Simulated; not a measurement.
# C12H20O4Sn: relaxing the atoms, batch in weak fields and harmonic vibrations, part 3 of 4

The task, for C12H20O4Sn: 4 runs in a chain (relaxing the atoms, batch in weak fields and harmonic vibrations).

DFT PBE+D3(BJ), Gaussian basis def2-SVP, and further levels as typed in the inputs. The steps go on from the part before.

**4. Batch in weak fields**

It takes final geometries of earlier steps.

Input file input.yaml:

```yaml
hamiltonian:
  xc: pbe
  dispersion: d3bj
batch:
  members: [f0p.yaml, f0m.yaml, f1p.yaml, f1m.yaml, f2p.yaml, f2m.yaml]
output:
  forces: true
scf:
  lower_state_search: "off"
# f0m.yaml, one of 6 members:
crystal:
  periodic: [false, false, false]
  atoms:
    - { symbol: Sn, position_ang: [2.527e-05, -0.23488028, -0.00012493] }
    - { symbol: O, position_ang: [1.45211412, 1.40831999, -0.09936744] }
    - { symbol: O, position_ang: [1.85317963, -1.5722095, -0.14305415] }
    - { symbol: C, position_ang: [2.72475669, 1.32650164, 0.0516135] }
    - { symbol: C, position_ang: [3.05601617, -1.18466245, 0.02211365] }
    - { symbol: C, position_ang: [3.49488315, 0.15401356, 0.14581549] }
    - { symbol: H, position_ang: [4.56601332, 0.2970217, 0.27992129] }
    - { symbol: C, position_ang: [3.42814442, 2.66085207, 0.11557897] }
    - { symbol: H, position_ang: [3.22181874, 3.22121091, -0.80831598] }
    - { symbol: H, position_ang: [3.01014182, 3.25025293, 0.94489867] }
    - { symbol: H, position_ang: [4.51207451, 2.56259812, 0.24631667] }
    - { symbol: C, position_ang: [4.08998048, -2.28621187, 0.070034] }
    - { symbol: H, position_ang: [4.0452163, -2.86216804, -0.86604839] }
    - { symbol: H, position_ang: [5.10894134, -1.90850892, 0.21514861] }
    - { symbol: H, position_ang: [3.83793542, -2.9812067, 0.88446171] }
    - { symbol: O, position_ang: [-1.45216302, 1.40824948, 0.09931017] }
    - { symbol: O, position_ang: [-1.85310252, -1.57225732, 0.14256709] }
    - { symbol: C, position_ang: [-2.72483227, 1.3264264, -0.05147587] }
    - { symbol: C, position_ang: [-3.05599853, -1.18474556, -0.02230256] }
    - { symbol: C, position_ang: [-3.49494899, 0.15393327, -0.14568317] }
    - { symbol: H, position_ang: [-4.56611052, 0.29692343, -0.27954701] }
    - { symbol: C, position_ang: [-3.42825441, 2.66077055, -0.11507288] }
    - { symbol: H, position_ang: [-3.22168253, 3.22101615, 0.80883386] }
    - { symbol: H, position_ang: [-3.0104888, 3.25028357, -0.94443475] }
    - { symbol: H, position_ang: [-4.51221631, 2.56250986, -0.24553392] }
    - { symbol: C, position_ang: [-4.08990076, -2.28634482, -0.07025196] }
    - { symbol: H, position_ang: [-4.04489918, -2.86250103, 0.86569562] }
    - { symbol: H, position_ang: [-5.10891235, -1.90866451, -0.21506172] }
    - { symbol: H, position_ang: [-3.8379931, -2.98114844, -0.8848843] }
    - { symbol: C, position_ang: [0.16527204, -0.46171942, 2.11690717] }
    - { symbol: H, position_ang: [-0.61106264, 0.14836367, 2.59235969] }
    - { symbol: H, position_ang: [0.01564786, -1.51989865, 2.35962667] }
    - { symbol: H, position_ang: [1.16196149, -0.13511356, 2.43530031] }
    - { symbol: C, position_ang: [-0.16520704, -0.46142157, -2.1171926] }
    - { symbol: H, position_ang: [-1.16191122, -0.13480451, -2.43553203] }
    - { symbol: H, position_ang: [0.61110628, 0.148774, -2.592527] }
    - { symbol: H, position_ang: [-0.01554484, -1.51955414, -2.36009249] }
basis:
  gaussian:
    orbitals: def2-TZVP
    point_charges:
      - { charge: 2.500062, position_ang: [60.0, 0.0, 0.0] }
      - { charge: -2.500062, position_ang: [-60.0, 0.0, 0.0] }
```

Output, cut to the lines that bear on the results:

```text
Warning: RAYON_NUM_THREADS=8 ignored (pool sized by the plan → 8); use --threads N
[...]
Functional definition: PBE
[...]
Member 1: Total energy: -26775.65058484 eV, -983.9870098052 hartree
Member 1: Atom 0 at     0.000025    -0.234880    -0.000125 Å, force    -0.080675     0.000118     0.002335 eV/Å
Member 1: Atom 1 at     1.452114     1.408320    -0.099367 Å, force     0.040035     0.006757     0.002588 eV/Å
[...]
Member 0: Atom 17 at    -2.724832     1.326426    -0.051476 Å, force     0.031860     0.003299     0.004329 eV/Å
Member 0: Atom 18 at    -3.055999    -1.184746    -0.022303 Å, force     0.027516    -0.001386     0.003104 eV/Å
Member 0: Atom 19 at    -3.494949     0.153933    -0.145683 Å, force    -0.005826    -0.004204    -0.000037 eV/Å
Member 0: Atom 20 at    -4.566111     0.296923    -0.279547 Å, force    -0.002227     0.000457    -0.000489 eV/Å
Member 0: Atom 21 at    -3.428254     2.660771    -0.115073 Å, force    -0.000798     0.004905    -0.000397 eV/Å
```

**5. The output, continued**

Output, continued, cut to the lines that bear on the results:

```text
Member 0: Atom 22 at    -3.221683     3.221016     0.808834 Å, force     0.001045    -0.000042    -0.000458 eV/Å
Member 0: Atom 23 at    -3.010489     3.250284    -0.944435 Å, force     0.000631    -0.000172     0.000763 eV/Å
Member 0: Atom 24 at    -4.512216     2.562510    -0.245534 Å, force    -0.002683    -0.000734    -0.000538 eV/Å
[...]
Member 5: Atom 34 at    -1.161911    -0.134805    -2.435532 Å, force     0.001298    -0.000001     0.000221 eV/Å
Member 5: Atom 35 at     0.611106     0.148774    -2.592527 Å, force    -0.000992    -0.000451     0.000303 eV/Å
Member 5: Atom 36 at    -0.015545    -1.519554    -2.360092 Å, force    -0.000038     0.000945    -0.000086 eV/Å
Member 5: Dipole moment:    -0.001243     0.098672    -0.032524 e Å
Member 5: Checks for a lower state left out: stability, starts, cluster_reference, orbital_swaps, neighbouring_geometries, increment
```

Wall time 74 s (8 threads of Intel Xeon Platinum 8488C (Sapphire Rapids), shared host); peak memory 10 GiB.

**6. Harmonic vibrations**

It takes the final geometry of step 4.

input.yaml: that of step 4 with these lines changed.

```diff
@@ -1,11 +1 @@
-hamiltonian:
-  xc: pbe
-  dispersion: d3bj
-batch:
-  members: [f0p.yaml, f0m.yaml, f1p.yaml, f1m.yaml, f2p.yaml, f2m.yaml]
-output:
-  forces: true
-scf:
-  lower_state_search: "off"
-# f0m.yaml, one of 6 members:
 crystal:
@@ -51,6 +41,6 @@
 basis:
-  gaussian:
-    orbitals: def2-TZVP
-    point_charges:
-      - { charge: 2.500062, position_ang: [60.0, 0.0, 0.0] }
-      - { charge: -2.500062, position_ang: [-60.0, 0.0, 0.0] }
+  gaussian: { orbitals: def2-TZVP }
+hamiltonian:
+  xc: pbe
+  dispersion: d3bj
+phonons: {}
```

The run is started by

```console
dft run input.yaml --threads 8 --pin off --max-ram 20480MiB --backend cpu --events-out ev --progress --plain --runs-dir out
```

Output, cut to the lines that bear on the results:

```text
Warning: RAYON_NUM_THREADS=8 ignored (pool sized by the plan → 8); use --threads N
[...]
[... 1 set-up line as earlier in the session ...]
[...]
4032 factors; their error is unknown
[...]
mean field -26774.53296177 eV, -983.9459379147 hartree, gradient 1.4e-5 eV, S^2 0.000000; 0 other end points of the search recorded, 0 dependent functions left out
[...]
mean field -26774.53283034 eV, -983.9459330850 hartree, gradient 8.2e-6 eV, S^2 0.000000; 0 other end points of the search recorded, 0 dependent functions left out
[...]
mean field -26774.53277278 eV, -983.9459309697 hartree, gradient 8.2e-6 eV, S^2 0.000000; 0 other end points of the search recorded, 0 dependent functions left out
[...]
mean field -26774.53278459 eV, -983.9459314036 hartree, gradient 8.2e-6 eV, S^2 0.000000; 0 other end points of the search recorded, 0 dependent functions left out
[...]
[...]
```

**7. More of the same log**

Output, continued, cut to the lines that bear on the results:

```text
mean field -26774.53284683 eV, -983.9459336907 hartree, gradient 8.2e-6 eV, S^2 0.000000; 0 other end points of the search recorded, 0 dependent functions left out
[...]
mean field -26774.53280874 eV, -983.9459322911 hartree, gradient 8.2e-6 eV, S^2 0.000000; 0 other end points of the search recorded, 0 dependent functions left out
[...]
mean field -26774.53294433 eV, -983.9459372738 hartree, gradient 8.2e-6 eV, S^2 0.000000; 0 other end points of the search recorded, 0 dependent functions left out
[...]
mean field -26774.53289306 eV, -983.9459353898 hartree, gradient 8.2e-6 eV, S^2 0.000000; 0 other end points of the search recorded, 0 dependent functions left out
[...]
[...]
```

[end of part 3 of 4]
